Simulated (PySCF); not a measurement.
**ZnH₃⁻: relaxation and vibrations of the singlet**

The task is one start of a wider search on ZnH₃⁻: the singlet, built as T-shaped. It is relaxed, tested by its Hessian and followed downhill if it is a saddle.

The runs use PySCF 2.14.0; PBE0, basis Zn def2-TZVPD, H def2-TZVPD, no relativity, density fitting.

4 atoms, charge -1, spin multiplicity 1.

Bond lengths: Zn1–H2 1.500 Å, Zn1–H3 1.500 Å, Zn1–H4 1.500 Å. Angles: H2–Zn1–H3 88.0°, H2–Zn1–H4 88.0°, H3–Zn1–H4 176.0°.

```xyz
4
charge -1 multiplicity 1
Zn    0.0000    0.0000    0.0000
H     0.0000    0.0000    1.5000
H     1.4991    0.0000    0.0523
H    -1.4991    0.0000    0.0523
```

```
                            quantity                                        value
                             minimum                                 singlet, D3h
                            geometry        Zn–H 1.650 Å (×3); H–Zn–H 120.0° (×3)
                  wavenumbers (cm⁻¹)  617 (e'), 622 (a2''), 1484 (e'), 1562 (a1')
      dipole moment (centre of mass)                                       0.00 D
highest occupied, lowest empty level                               -1.35, 3.41 eV
          polar-tensor charge of Zn1                                      +0.59 e
                   zero-point energy                                  38.2 kJ/mol
                 entropy at 298.15 K                              220.8 J/(mol K)
```

The T-shaped start (C2v) ends in a minimum of D3h symmetry. In the infrared the band at 1484 cm⁻¹ (e', stretch) leads. Other starts or spin states, not run here, may lie lower.

Q: Write an input and a launch command for the first run that leads to these results.

A: The one that was run. It is one of several that fit.

The steps below are one call of a driver around PySCF. For each, scf.py gives the equivalent set-up of the SCF; relaxations use the driver's own optimiser. After this first run the driver tries any further starts and a stability analysis.

File scf.py:

```python
from pyscf import gto, scf, dft
mol = gto.M(atom='''
Zn     0.000000     0.000000     0.000000
H      0.000000     0.000000     1.500000
H      1.499100     0.000000     0.052300
H     -1.499100     0.000000     0.052300''',
    basis={'Zn': 'def2-TZVPD', 'H': 'def2-TZVPD'},
    charge=-1, spin=0)
mf = dft.RKS(mol, xc='PBE0')
mf.grids.atom_grid = (50, 194)
aux = {'Zn': 'def2-universal-JKFIT', 'H': 'def2-universal-JKFIT'}
mf = mf.density_fit(auxbasis=aux)
mf.conv_tol = 1e-08
mf.diis_space = 10
mf.max_cycle = 60
mf.init_guess = 'minao'
mf.verbose = 4
mf.kernel()
```

The run is started by

```bash
> OMP_NUM_THREADS=2 python axn.py task.json out
```

Timing: 3 of the runs behind this (PySCF; inputs of 4 atoms) needed 46 to 86 s of wall time each, on 2 threads of Intel Xeon at 2.5 GHz (Skylake/Cascade Lake). The hosts were shared, so the times are rough.
